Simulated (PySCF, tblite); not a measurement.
# C₆H₁₄GeSi: geometry, infrared bands and NMR shifts

What infrared bands and NMR shifts should C₆H₁₄GeSi (`C[CH2][GeH2][CH2]CC#C[SiH3]`) show?

Computed with tblite 0.8.0 and PySCF 2.14.0, with density-fitted response routines of our own, on a single molecule in the gas phase. Atoms count from 0, in the outputs and in this text.

**1. The starting structure**

22 atoms, charge 0, multiplicity 1; geometry from: force field or distance geometry start.

Bonds of the start (Å): C0–C1 1.53, C1–Ge2 1.95, Ge2–C3 1.94, C3–C4 1.53, C4–C5 1.46, C5–C6 1.21, C6–Si7 1.82, C0–H8 1.11, C0–H9 1.12, C0–H10 1.10, C1–H11 1.10, C1–H12 1.11, Ge2–H13 1.55, Ge2–H14 1.57, C3–H15 1.10, C3–H16 1.12, C4–H17 1.12, C4–H18 1.11, Si7–H19 1.47, Si7–H20 1.47, Si7–H21 1.47.

**2. Relaxing the molecule with GFN2-xTB**

What the job is given:

```
{"job": {"kind": "relax", "xc": "GFN2-xTB", "basis": "xTB"}, "charge": 0, "multiplicity": 1}
C     -3.149300    -0.503900     0.549300
C     -2.805900    -0.817800    -0.903400
Ge    -1.560200     0.506000    -1.607800
C      0.059100     0.594700    -0.549800
C      0.749100    -0.775400    -0.513400
C      1.982100    -0.706700     0.261300
C      3.004100    -0.646900     0.905500
Si     4.539700    -0.559100     1.885900
H     -3.616500     0.502800     0.617000
H     -3.885400    -1.253900     0.934400
H     -2.251500    -0.532300     1.184900
H     -3.726300    -0.831300    -1.511000
H     -2.331500    -1.823100    -0.938300
H     -1.201100     0.132500    -3.072300
H     -2.257800     1.908100    -1.593400
H      0.731000     1.352500    -0.972700
H     -0.205700     0.901300     0.494900
H      0.998400    -1.093200    -1.556500
H      0.080000    -1.529300    -0.058100
H      4.399000    -1.392300     3.093500
H      4.783200     0.837500     2.276300
H      5.655200    -1.056200     1.072800
```

Started as:

```bash
$ OMP_NUM_THREADS=1 python probes_run.py task.json out
```

One launch serves the whole session: the jobs run in the order shown.

The program printed:

```text
step      E/eV     max force
  0    -640.91571    1.363
  1    -641.00060    1.222
  2    -640.98908    3.109
  3    -641.04136    0.282
  4    -641.04686    0.203
  5    -641.05429    0.150
  6    -641.05646    0.169
  7    -641.06037    0.150
  8    -641.06297    0.139
  9    -641.06485    0.090
 10    -641.06552    0.050
 11    -641.06587    0.046
 12    -641.06620    0.047
 13    -641.06654    0.055
 14    -641.06678    0.043
 15    -641.06693    0.027
 16    -641.06707    0.031
 17    -641.06725    0.035
 18    -641.06748    0.039
 19    -641.06772    0.039
 20    -641.06796    0.039
 21    -641.06824    0.037
 22    -641.06857    0.044
 23    -641.06891    0.043
 24    -641.06918    0.031
 25    -641.06938    0.032
 26    -641.06960    0.030
 27    -641.06985    0.045
 28    -641.07009    0.040
 29    -641.07027    0.023
 30    -641.07038    0.024
 31    -641.07046    0.028
 32    -641.07055    0.031
 33    -641.07063    0.021
 34    -641.07070    0.020
 35    -641.07075    0.018
 36    -641.07080    0.020
 37    -641.07083    0.017
 38    -641.07086    0.012
 39    -641.07088    0.012
 40    -641.07089    0.011
 41    -641.07091    0.010
 42    -641.07092    0.008
```

Along the way: (not every step is listed) (the energy doesn't fall at every step)

```csv
step,energy from step 0 (eV),largest force (eV/Å)
0,0.0000,1.3628
1,-0.0849,1.2218
2,-0.0734,3.1085
3,-0.1257,0.2818
4,-0.1312,0.2030
5,-0.1386,0.1504
6,-0.1408,0.1695
7,-0.1447,0.1502
8,-0.1473,0.1385
10,-0.1498,0.0501
12,-0.1505,0.0475
14,-0.1511,0.0434
16,-0.1514,0.0306
18,-0.1518,0.0388
20,-0.1522,0.0391
22,-0.1529,0.0436
24,-0.1535,0.0310
26,-0.1539,0.0303
28,-0.1544,0.0402
30,-0.1547,0.0242
32,-0.1548,0.0305
34,-0.1550,0.0203
36,-0.1551,0.0203
37,-0.1551,0.0167
38,-0.1552,0.0118
39,-0.1552,0.0118
40,-0.1552,0.0112
41,-0.1552,0.0103
42,-0.1552,0.0079
```

Close pairs (by a distance rule), those that changed most:

```csv
bond,before (Å),after (Å),change (Å)
Ge2–H14,1.566,1.508,-0.058
Ge2–C3,1.936,1.984,+0.048
Ge2–H13,1.553,1.510,-0.043
C1–Ge2,1.949,1.986,+0.036
C0–H9,1.119,1.089,-0.030
C3–H16,1.121,1.092,-0.029
C0–H8,1.112,1.089,-0.023
C4–H17,1.119,1.096,-0.023
```

The end geometry stands in the next job.

**3. Harmonic vibrations with GFN2-xTB**

What the job is given:

```
{"job": {"kind": "ir", "xc": "GFN2-xTB", "basis": "xTB"}, "charge": 0, "multiplicity": 1}
C     -3.212856    -0.537573     0.567843
C     -2.853731    -0.807382    -0.887172
Ge    -1.576190     0.524028    -1.621350
C      0.102985     0.597532    -0.566834
C      0.790164    -0.768784    -0.516902
C      2.011700    -0.717730     0.259709
C      3.018850    -0.643283     0.918397
Si     4.569825    -0.553187     1.909281
H     -3.666726     0.446490     0.671880
H     -3.918023    -1.279962     0.938838
H     -2.325492    -0.567660     1.198248
H     -3.758747    -0.803783    -1.495917
H     -2.419803    -1.804839    -0.981985
H     -1.259776     0.169967    -3.055034
H     -2.206598     1.893440    -1.662574
H      0.782603     1.332517    -1.000962
H     -0.117218     0.934615     0.448018
H      1.027161    -1.100940    -1.533759
H      0.118244    -1.509311    -0.069209
H      4.409794    -1.386252     3.104979
H      4.796577     0.844823     2.287199
H      5.676847    -1.048833     1.086457
```

The program printed:

```text
mode    cm-1     km/mol
  1     -24.9      0.01
  2      26.0      0.08
  3      45.3      0.00
  4      58.8      0.04
  5      85.8      0.08
  6     123.2      0.93
  7     152.8      2.87
  8     178.0      0.54
  9     187.3      1.72
 10     210.3      0.26
 11     253.9      3.42
 12     315.1      0.42
 13     386.7     19.48
 14     417.4     31.37
 15     536.3     88.30
 16     537.0     95.91
 17     541.2      5.36
 18     573.4     50.44
 19     602.4     14.72
 20     630.3    133.47
 21     679.0     50.36
 22     731.9    101.44
 23     741.1    262.05
 24     788.9    176.37
 25     790.6    177.58
 26     793.5    560.89
 27     839.3    198.89
 28     895.8     26.34
 29     967.0     18.69
 30    1007.5      6.86
 31    1033.3      6.30
 32    1069.2      5.58
 33    1102.4      8.28
 34    1110.0      7.73
 35    1188.4     10.33
 36    1231.9      6.27
 37    1243.1      1.19
 38    1258.0      2.93
 39    1311.0      1.73
 40    1416.0      0.85
 41    1444.1      0.96
 42    1465.7      0.77
 43    1470.1      1.06
 44    1502.3      1.76
 45    1506.3      2.47
 46    1915.4    357.28
 47    1984.2    553.29
 48    2234.4    442.69
 49    2236.6    444.90
 50    2250.5    198.28
 51    2319.0    168.55
 52    2914.4     23.71
 53    2932.0     38.49
 54    2950.1     47.72
 55    2956.2     46.82
 56    2971.3     16.10
 57    2974.2     42.27
 58    3009.1     63.96
 59    3012.3     47.69
 60    3021.0     24.69
```

Which atoms move in the most intense modes:

```csv
cm⁻¹,km/mol,atoms
741,262.1,"H14 22 %, H11 21 %, H12 20 %, C1 14 %"
794,560.9,"H19 31 %, H21 29 %, H20 26 %, Si7 11 %"
839,198.9,"H13 49 %, H14 48 %"
1915,357.3,"H13 59 %, H14 40 %"
1984,553.3,"H14 58 %, H13 40 %"
2234,442.7,"H19 69 %, H20 19 %"
2237,444.9,"H21 49 %, H20 45 %"
2250,198.3,"H21 39 %, H20 32 %, H19 26 %"
```

**4. NMR shieldings: PBE0/pcSseg-1**

The job, as its differences from that of step 3:

```diff
@@ -1,2 +1,2 @@
-{"job": {"kind": "ir", "xc": "GFN2-xTB", "basis": "xTB"}, "charge": 0, "multiplicity": 1}
+{"job": {"kind": "nmr", "xc": "PBE0", "basis": "pcSseg-1"}, "charge": 0, "multiplicity": 1}
 C     -3.212856    -0.537573     0.567843
```

With the program's defaults for keys left out, this is: GIAO PBE0/pcSseg-1 NMR shielding, non-relativistic, gas phase.

The program printed:

```text
coarse grid: 79520 points
cycle   1  E = -2602.4577501319  dE = -1.563e-01  |g| = 9.576e-01  |ddm| = 4.383e+00
cycle   2  E = -2602.4217265916  dE =  3.602e-02  |g| = 9.936e-01  |ddm| = 1.357e+00
cycle   3  E = -2602.5542748725  dE = -1.325e-01  |g| = 1.207e-01  |ddm| = 8.080e-01
cycle   4  E = -2602.5553795345  dE = -1.105e-03  |g| = 9.290e-02  |ddm| = 1.488e-01
cycle   5  E = -2602.5574913641  dE = -2.112e-03  |g| = 1.390e-02  |ddm| = 7.320e-02
cycle   6  E = -2602.5575379417  dE = -4.658e-05  |g| = 3.466e-03  |ddm| = 1.554e-02
cycle   7  E = -2602.5575409882  dE = -3.046e-06  |g| = 7.672e-04  |ddm| = 4.617e-03
final grid: 167424 points
cycle   8  E = -2602.5575211333  dE = -4.778e-08  |g| = 8.818e-04  |ddm| = 6.313e-03
cycle   9  E = -2602.5575210259  dE =  1.073e-07  |g| = 1.142e-03  |ddm| = 2.146e-03
cycle  10  E = -2602.5575213223  dE = -2.963e-07  |g| = 1.610e-04  |ddm| = 1.100e-03
cycle  11  E = -2602.5575213281  dE = -5.842e-09  |g| = 5.108e-05  |ddm| = 1.561e-04
cycle  12  E = -2602.5575213288  dE = -6.444e-10  |g| = 6.196e-06  |ddm| = 4.583e-05
converged SCF energy = -2602.5575213288

GIAO shielding tensors (ppm)
atom      isotropic    diamagn.    paramagn.     s11        s22        s33       span
  0 C      174.968     247.860     -72.892    166.778    170.469    187.657     20.879
  1 C      180.580     251.041     -70.461    172.371    178.049    191.319     18.948
  2 Ge    1465.115    2755.124   -1290.009   1365.973   1459.554   1569.818    203.845
  3 C      174.146     253.568     -79.422    159.433    169.208    193.798     34.365
  4 C      167.669     254.529     -86.860    154.337    164.647    184.023     29.686
  5 C       66.067     263.972    -197.905    -42.237    -30.652    271.089    313.326
  6 C      108.454     259.012    -150.558     30.478     34.808    260.077    229.599
  7 Si     448.844     882.732    -433.888    441.096    441.828    463.608     22.512
  8 H       30.665      29.936       0.730     25.979     28.804     37.212     11.232
  9 H       30.225      27.679       2.546     25.024     27.057     38.595     13.572
 10 H       30.671      32.876      -2.205     24.833     31.266     35.914     11.082
 11 H       30.779      28.819       1.960     24.945     28.668     38.725     13.780
 12 H       30.745      31.935      -1.189     26.373     28.999     36.865     10.492
 13 H       27.856      29.914      -2.058     21.274     22.797     39.498     18.225
 14 H       27.835      30.040      -2.205     21.272     22.568     39.665     18.393
 15 H       30.526      32.841      -2.315     24.916     29.843     36.820     11.903
 16 H       30.361      34.264      -3.902     25.644     30.208     35.231      9.588
 17 H       29.368      29.886      -0.518     22.888     30.891     34.324     11.436
 18 H       29.345      32.733      -3.388     22.326     31.929     33.781     11.455
 19 H       27.490      28.995      -1.505     23.851     25.989     32.629      8.779
 20 H       27.469      29.527      -2.058     23.813     26.184     32.410      8.597
 21 H       27.481      28.201      -0.720     23.839     25.875     32.730      8.891
```

It took 57 s on 1 thread of Arm Neoverse V1, shared host; peak memory 1.1 GiB.

The references, computed at this level on geometries of the same kind, shield at (ppm): ¹H TMS 31.72, ¹³C TMS 186.9, ²⁹Si TMS 349.2, ⁷³Ge GeMe4 1331. Their shielding less the atom's gives the shift. The references are single molecules in the gas phase. Atoms listed in one row are averaged.

```csv
atoms,environment,σ (ppm),δ (ppm)
C5,alkyne carbon,66.1,120.9
C6,alkyne carbon,108.5,78.5
C4,propargylic sp3 CH2,167.7,19.3
C3,sp3 CH2 bonded to Ge,174.1,12.8
C0,methyl carbon,175.0,12.0
C1,sp3 CH2 bonded to Ge,180.6,6.3
"H19, H20, H21",hydrogen on a silicon bonded to C,27.48,4.24
"H13, H14",hydrogen on a germanium bonded to 2 C,27.85,3.87
"H17, H18",hydrogen on a propargylic sp3 CH2,29.36,2.36
"H15, H16",hydrogen on an sp3 CH2 bonded to Ge,30.44,1.27
"H8, H9, H10",hydrogen on a methyl carbon,30.52,1.20
"H11, H12",hydrogen on an sp3 CH2 bonded to Ge,30.76,0.95
Ge2,"germanium bonded to 2 C, 2 H",1465,-134
Si7,"silicon bonded to C, 3 H",448.8,-99.7
```

The run also stored atomic charges by several schemes (e):

```csv
atoms,Mulliken,IAO,Hirshfeld,ESP fit
C0,-0.28,-0.41,-0.12,-0.22
C1,-0.52,-0.49,-0.14,0.06
Ge2,0.42,0.61,0.34,0.10
C3,-0.51,-0.49,-0.14,-0.09
C4,-0.19,-0.27,-0.05,0.13
C5,0.12,0.00,-0.02,-0.14
C6,-0.51,-0.38,-0.18,-0.29
Si7,0.50,0.63,0.33,0.45
```

Mayer bond orders: C0–C1 1.03, C1–Ge2 0.96, Ge2–C3 0.92, C3–C4 1.02, C4–C5 1.17, C5–C6 2.41, C6–Si7 1.05.

**5. Results**

| quantity | value |
| --- | --- |
| strongest single infrared mode (GFN2-xTB) | 794 cm⁻¹, 561 km/mol |
| zero-point energy (GFN2-xTB) | 104.5 kcal/mol |
| ¹³C shifts against TMS (PBE0/pcSseg-1) | 120.9, 78.5, 19.3, 12.8, 12.0, 6.3 ppm |
| ¹H shifts against TMS (PBE0/pcSseg-1, means over atoms taken as alike) | 4.24, 3.87, 2.36, 1.27, 1.20, 0.95 ppm |
| ⁷³Ge shifts against GeMe4 (PBE0/pcSseg-1) | -134 ppm |
| ²⁹Si shifts against TMS (PBE0/pcSseg-1) | -99.7 ppm |

The optimisation took 42 steps and gained 0.155 eV; among the close pairs (by a distance rule), Ge2–H14 changed most, from 1.566 to 1.508 Å. The lowest mode is imaginary (25i cm⁻¹), so the xTB geometry is not a minimum. Unscaled tight-binding wavenumbers are off by several per cent, some by more. Its intensities can rank the bands wrongly. At PBE0/pcSseg-1: The largest span, 313 ppm, is at C5, where the paramagnetic term is -198 ppm. Spin-orbit coupling is left out, which matters for shieldings and couplings at and beside the heavy atoms.
